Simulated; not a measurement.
# C2H4SSi: short molecular-dynamics run in Python

The task is a short molecular-dynamics run, for C2H4SSi. SMILES: C1=CS[SiH2]1.

Computed with an electronic-structure code, driven from Python. Level of theory: Hartree-Fock/def2-SVP.

## (1) Starting point

Bond lengths: C1–C2 1.317 Å, C2–S3 1.750 Å, C1–Si4 1.813 Å, S3–Si4 2.014 Å, C1–H5 1.152 Å, C2–H6 1.113 Å, Si4–H7 1.522 Å, Si4–H8 1.479 Å. Angles: C1–C2–S3 101.6°, C1–C2–H6 129.5°, S3–C2–H6 128.8°, C2–C1–Si4 100.9°, C2–C1–H5 128.4°, Si4–C1–H5 130.7°, C2–S3–Si4 80.3°, C1–Si4–S3 77.2°, C1–Si4–H7 111.8°, C1–Si4–H8 114.4°, S3–Si4–H7 113.4°, S3–Si4–H8 116.2°, H7–Si4–H8 117.4°.

The script holds or builds the structure itself.

## (2) The script

Contents of md.py:

```python
'''A short Born-Oppenheimer trajectory of C2H4SSi.'''

import dft as az
import numpy as np

geometry_ang = [
    ('C', (-0.4733, 0.654, -0.0729)),
    ('C', (0.5934, 0.9962, 0.6205)),
    ('S', (1.4767, -0.5137, 0.6759)),
    ('Si', (-0.1116, -1.0881, -0.4208)),
    ('H', (-1.3627, 1.3149, -0.3894)),
    ('H', (0.8716, 1.9843, 1.0517)),
    ('H', (-1.0546, -2.0212, 0.3244)),
    ('H', (0.1526, -1.3836, -1.8452)),
]
molecule = az.Crystal.molecule()
for symbol, xyz in geometry_ang:
    molecule = molecule.atom(symbol, xyz)

job = (
    molecule.calculation()
    .basis(gaussian='def2-SVP')  # the orbital basis, by name
    .functional('hf')
)
symbols = [site.symbol for site in molecule.cartesian_sites]
start = np.array([site.position_ang for site in molecule.cartesian_sites], dtype=float)
summary = job.relax(force_tolerance=0.02).run(threads=1).report
end = np.array(summary['positions_ang'])
minimum = az.Crystal.molecule()
for symbol, place in zip(symbols, end):
    minimum = minimum.atom(symbol, place.tolist())

# dynamics from the relaxed geometry
job = (
    minimum.calculation()
    .basis(gaussian='def2-SVP')  # atom-centred Gaussian functions
    .functional('hf')
    .md('nve', timestep=0.5, steps=40, temperature=200, initial_velocities='maxwell_boltzmann', seed=2)
)
frames = []
outcome = job.session().plan().execute(on_event=lambda e: frames.append(e['data']) if e['event'] == 'md_step' else None)
print('t (fs)   E_pot (eV)      E_kin (eV)   T (K)   d(0-1) (A)')
for f in frames[::1]:
    xyz = np.array(f['positions_ang'])
    print(f'{f["time_fs"]:6.2f} {f["lagrangian_ev"]:14.5f} {f["e_kin_ev"]:10.5f} {f["temperature_k"]:8.1f} {np.linalg.norm(xyz[0] - xyz[1]):9.4f}')
kept = np.array([f['conserved_ev'] for f in frames])
print(f'conserved energy moves by at most {1000 * np.ptp(kept):.3f} meV')
```

## (3) Running it

On the command line:

```sh
> python md.py
```

Output:

```text
t (fs)   E_pot (eV)      E_kin (eV)   T (K)   d(0-1) (A)
  0.00   -20795.72589    0.15511    200.0    1.3334
  0.50   -20795.72392    0.15317    197.5    1.3340
  1.00   -20795.71846    0.14780    190.6    1.3346
  1.50   -20795.71089    0.14034    181.0    1.3350
  2.00   -20795.70291    0.13245    170.8    1.3354
  2.50   -20795.69584    0.12541    161.7    1.3357
  3.00   -20795.69014    0.11968    154.3    1.3358
  3.50   -20795.68528    0.11473    147.9    1.3358
  4.00   -20795.68007    0.10945    141.1    1.3356
  4.50   -20795.67333    0.10266    132.4    1.3354
  5.00   -20795.66441    0.09375    120.9    1.3351
  5.50   -20795.65350    0.08291    106.9    1.3347
  6.00   -20795.64156    0.07106     91.6    1.3343
  6.50   -20795.63000    0.05958     76.8    1.3338
  7.00   -20795.62019    0.04984     64.3    1.3334
  7.50   -20795.61309    0.04275     55.1    1.3329
  8.00   -20795.60890    0.03853     49.7    1.3325
  8.50   -20795.60706    0.03661     47.2    1.3321
  9.00   -20795.60642    0.03589     46.3    1.3317
  9.50   -20795.60570    0.03510     45.3    1.3313
 10.00   -20795.60393    0.03332     43.0    1.3309
 10.50   -20795.60092    0.03036     39.1    1.3306
 11.00   -20795.59740    0.02692     34.7    1.3302
 11.50   -20795.59476    0.02438     31.4    1.3298
 12.00   -20795.59454    0.02422     31.2    1.3295
 12.50   -20795.59768    0.02736     35.3    1.3291
 13.00   -20795.60409    0.03370     43.4    1.3287
 13.50   -20795.61261    0.04211     54.3    1.3283
 14.00   -20795.62149    0.05087     65.6    1.3280
 14.50   -20795.62906    0.05838     75.3    1.3278
 15.00   -20795.63436    0.06369     82.1    1.3277
 15.50   -20795.63738    0.06676     86.1    1.3278
 16.00   -20795.63896    0.06843     88.2    1.3280
 16.50   -20795.64042    0.06996     90.2    1.3284
 17.00   -20795.64301    0.07261     93.6    1.3290
 17.50   -20795.64753    0.07712     99.4    1.3297
 18.00   -20795.65397    0.08351    107.7    1.3306
 18.50   -20795.66154    0.09100    117.3    1.3316
 19.00   -20795.66889    0.09825    126.7    1.3326
 19.50   -20795.67453    0.10382    133.9    1.3338
 20.00   -20795.67738    0.10665    137.5    1.3349
conserved energy moves by at most 0.466 meV
```

Run time: 57 s. Hardware: 1 thread of AMD EPYC 7B13 (Zen 3), shared host; peak memory 0.23 GiB.

## (4) The runs side by side

The 2 runs, in the order started:

| run | kind of run | energy from run 1 (eV) | SCF cycles in all | CPU time (s) |
| --- | --- | --- | --- | --- |
| 1 | relaxation | 0.0000 | 64 | 11 |
| 2 | dynamics | 0.0485 | 277 | 46 |

## (5) The relaxation of run 1, step by step

Relaxation path:

```csv
step,energy from step 1 (eV),largest force component (eV/Å)
1,0.0000,5.3428
2,-0.7855,0.8850
3,-0.8086,0.3427
4,-0.8221,0.2644
5,-0.8201,0.4061
6,-0.8257,0.0564
7,-0.8261,0.0082
```

Step 1 is the start. Step 5 was tried and not accepted.

Before: Bond lengths: C1–C2 1.317 Å, C2–S3 1.750 Å, C1–Si4 1.813 Å, S3–Si4 2.014 Å, C1–H5 1.152 Å, C2–H6 1.113 Å, Si4–H7 1.522 Å, Si4–H8 1.479 Å. Angles: C1–C2–S3 101.6°, C1–C2–H6 129.5°, S3–C2–H6 128.8°, C2–C1–Si4 100.9°, C2–C1–H5 128.4°, Si4–C1–H5 130.7°, C2–S3–Si4 80.3°, C1–Si4–S3 77.2°, C1–Si4–H7 111.8°, C1–Si4–H8 114.4°, S3–Si4–H7 113.4°, S3–Si4–H8 116.2°, H7–Si4–H8 117.4°.

After: Bond lengths: C1–C2 1.333 Å, C2–S3 1.801 Å, C1–Si4 1.859 Å, S3–Si4 2.187 Å, C1–H5 1.081 Å, C2–H6 1.085 Å, Si4–H7 1.476 Å, Si4–H8 1.476 Å. Angles: C1–C2–S3 111.4°, C1–C2–H6 128.4°, S3–C2–H6 120.2°, C2–C1–Si4 95.8°, C2–C1–H5 125.2°, Si4–C1–H5 139.0°, C2–S3–Si4 73.1°, C1–Si4–S3 79.6°, C1–Si4–H7 118.2°, C1–Si4–H8 118.2°, S3–Si4–H7 114.7°, S3–Si4–H8 114.7°, H7–Si4–H8 109.0°.

## (6) What the atoms did

Every 2 steps:

| time (fs) | T (K) | change of potential energy (meV/atom) | change of conserved energy (meV/atom) | mean square move (Å²) |
| --- | --- | --- | --- | --- |
| 0.0 | 200 | 0.0 | 0.00 | 0.0000 |
| 1.0 | 191 | 0.9 | 0.02 | 0.0003 |
| 2.0 | 171 | 2.9 | 0.04 | 0.0012 |
| 3.0 | 154 | 4.5 | 0.04 | 0.0024 |
| 4.0 | 141 | 5.7 | 0.02 | 0.0040 |
| 5.0 | 121 | 7.7 | 0.02 | 0.0058 |
| 6.0 | 92 | 10.5 | 0.04 | 0.0077 |
| 7.0 | 64 | 13.2 | 0.05 | 0.0094 |
| 8.0 | 50 | 14.6 | 0.05 | 0.0110 |
| 9.0 | 46 | 14.9 | 0.03 | 0.0122 |
| 10.0 | 43 | 15.2 | 0.02 | 0.0130 |
| 11.0 | 35 | 16.1 | 0.04 | 0.0135 |
| 12.0 | 31 | 16.4 | 0.06 | 0.0134 |
| 13.0 | 43 | 15.2 | 0.05 | 0.0129 |
| 14.0 | 66 | 13.1 | 0.02 | 0.0120 |
| 15.0 | 82 | 11.4 | 0.01 | 0.0109 |
| 16.0 | 88 | 10.9 | 0.03 | 0.0098 |
| 17.0 | 94 | 10.4 | 0.05 | 0.0086 |
| 18.0 | 108 | 9.0 | 0.04 | 0.0074 |
| 19.0 | 127 | 7.1 | 0.02 | 0.0064 |
| 20.0 | 138 | 6.1 | 0.01 | 0.0056 |

Positions (Å) and forces (eV/Å) at 20.0 fs:

```xyz
8

C    -0.580    0.703   -0.084    0.294    0.421   -0.197
C     0.561    0.988    0.547   -0.057   -0.231    0.397
S     1.604   -0.484    0.761   -0.335    0.320   -0.434
Si   -0.161   -1.055   -0.422    0.079   -0.580    0.089
H    -1.322    1.437   -0.370   -0.066   -0.078    0.138
H     0.879    1.939    0.956    0.079    0.091   -0.054
H    -0.906   -2.141    0.259   -0.073    0.089   -0.200
H     0.050   -1.397   -1.855    0.079   -0.032    0.261
```

## (7) What came out

| quantity | value |
| --- | --- |
| runs compared | 2 |
| moves of the relaxation of run 1 | 5 |
| energy gained in run 1 | 0.826 eV |
| last largest force component of run 1 | 0.0082 eV/Å |
| length of the run | 40 steps, 20 fs |
| mean temperature, second half | 77 K |
| farthest move | 0.26 Å |
| largest change of the conserved energy | 0.06 meV/atom |

What this shows: The dearest, run 2 (dynamics), took some 4.3 times as long as run 1 (relaxation). Run 1: After 5 moves the largest shift is 0.143 Å, of atom 3 (S). The temperature swings between 31 and 200 K, with a mean of 77 K in the second half; from a start near a minimum about half of the kinetic energy passes into potential energy. The conserved energy stays within 0.06 meV/atom, so the time step holds. A run of 20 fs is far too short for averages. What to keep in mind:
- The trajectory is only some femtoseconds long, and gives no averages; where the script doesn't relax first, it starts from a rough generated geometry.
- The temperature counts the internal degrees of freedom alone.
